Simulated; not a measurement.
This script makes vertical spin-state energies of CH6GeTe, SMILES [GeH3][CH2][TeH] with the Python package of the program (0.2.0).

The script, `spin_ch6gete.py`:
```python
import warnings

import dft as az

config = {
    "basis_set": "x2c-TZVPPall",
    "functional": "cam_b3lyp",
}


def main() -> None:
    warnings.simplefilter("ignore", az.DeckWarning)

    geometry_ang = [
        ("Ge", (-0.5253, 0.8507, -0.8344)),
        ("C", (0.4715, -0.468, 0.0627)),
        ("Te", (-0.3148, -0.7384, 2.0341)),
        ("H", (-1.9807, 0.4543, -0.918)),
        ("H", (-0.0228, 1.0864, -2.2997)),
        ("H", (-0.4748, 2.246, -0.0654)),
        ("H", (1.5622, -0.1403, 0.1172)),
        ("H", (0.4433, -1.4038, -0.5018)),
        ("H", (0.9299, -1.9331, 2.3882)),
    ]
    ch6gete = az.Crystal.molecule()
    for symbol, xyz in geometry_ang:
        ch6gete = ch6gete.atom(symbol, xyz)

    base = ch6gete.calculation().basis(gaussian=config["basis_set"]).functional(config["functional"])
    found = {}
    for unpaired in [0, 2]:
        data = base.spin("collinear", total=unpaired).run().report
        s = unpaired / 2
        found[unpaired] = data["free_energy_ev"]
        print(f"2S+1 = {unpaired + 1}: E = {found[unpaired]:.5f} eV, <S^2> = {abs(data['mean_field']['state']['spin_squared']):.3f} (pure state {s * (s + 1):.2f})")
    lowest = min(found, key=found.get)
    for unpaired, e in found.items():
        print(f"multiplicity {unpaired + 1}: {23.060548 * (e - found[lowest]):.1f} kcal/mol above the lowest")


if __name__ == "__main__":
    main()
```

Which spin state is lowest at this geometry, and how far above lie the others?

In order: multiplicity 1 (+0.00 eV) and multiplicity 3 (+3.30 eV), all at the one geometry.

The output:

```console
$ python spin_ch6gete.py
2S+1 = 1: E = -243131.07486 eV, <S^2> = 0.000 (pure state 0.00)
2S+1 = 3: E = -243127.77692 eV, <S^2> = 2.009 (pure state 2.00)
multiplicity 1: 0.0 kcal/mol above the lowest
multiplicity 3: 76.1 kcal/mol above the lowest
```

Notes:
- Total energies depend on the basis set; only differences at equal settings carry meaning.
- The geometry is a force-field or estimated start, not a minimum of this method, and the basis set is short of its limit. All parts are taken at fixed geometry, without zero-point energy.
- Spin-orbit coupling, which mixes and shifts the spin states of heavy atoms, is left out.
- Finished in 87 s on 1 thread of Arm Neoverse V1 (shared host), peak memory 1.2 GiB.
